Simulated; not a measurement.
Consider an atomisation energy of C₂H₇BSe, SMILES CCB[SeH] (unnamed code through its Python package).

Contents of `c2h7bse.xyz`:
```text
11

C    -0.55800    1.26320    0.01610
C    -0.10540    0.06450    0.73240
B     0.92410   -0.73430   -0.16060
Se    0.47800   -1.58390   -1.88600
H    -1.12830    1.01790   -0.95150
H    -1.32350    1.86760    0.65370
H     0.26480    1.99210   -0.23180
H    -0.91820   -0.58370    0.96200
H     0.38570    0.39050    1.72720
H     2.06310   -0.87990    0.27140
H    -0.01680   -2.87110   -1.11230
```

Script `run_tae.py`:
```python
"""Energy to split C2H7BSe into its atoms."""

from collections import Counter

import dft as az


def single_point(molecule, charge=0, unpaired=0):
    calc = (
        molecule.calculation()
        .basis(gaussian="cc-pVDZ")
        .functional("CAM-B3LYP")
        .scf(lower_state_search="standard")
    )
    if charge:
        calc = calc.charge(charge)
    if unpaired:
        calc = calc.spin("collinear", total=unpaired)
    report = calc.run().report
    if report["published_state_doubts"]:
        print("  doubts:", report["published_state_doubts"])
    return report["free_energy_ev"]

mol = az.Crystal.molecule_from_extxyz("c2h7bse.xyz")

# Hund ground states
unpaired = {"C": 2, "B": 1, "Se": 2, "H": 1}
counts = Counter(site.symbol for site in mol.cartesian_sites)
atom_energy = {s: single_point(az.Crystal.molecule().atom(s, (0, 0, 0)), 0, unpaired[s]) for s in counts}
whole = single_point(mol, 0, 0)
for s, e in atom_energy.items():
    print(f"{s:2s} x{counts[s]}  {e:14.5f} eV")
print(f"C2H7BSe: {whole:.5f} eV")
split = sum(counts[s] * e for s, e in atom_energy.items()) - whole
print(f"atomisation energy (no zero-point term): {23.060548 * split:.1f} kcal/mol, {split / sum(counts.values()):.3f} eV an atom")
```

What does it cost to take this molecule apart into atoms?

915.1 kcal/mol from the electronic energies, without the zero-point term.

The run itself:

`python run_tae.py` gives:
```text
C  x2     -1029.38945 eV
B  x1      -670.42201 eV
Se x1    -65350.51409 eV
H  x7       -13.54839 eV
C2H7BSe: -68214.23634 eV
atomisation energy (no zero-point term): 915.1 kcal/mol, 3.608 eV an atom
```

These settings explore the input space; basis and method may be short of convergence. The geometry is a force-field or estimated start, not a minimum of this method, and the basis set is short of its limit. All parts are taken at fixed geometry, without zero-point energy. The spin-orbit lowering of heavy atoms is left out. Wall time of the script: 6.6 s on 1 thread of Arm Neoverse V1 (shared host), peak memory 0.31 GiB.

(Lines on the test bed's own set-up are left out of the output.)
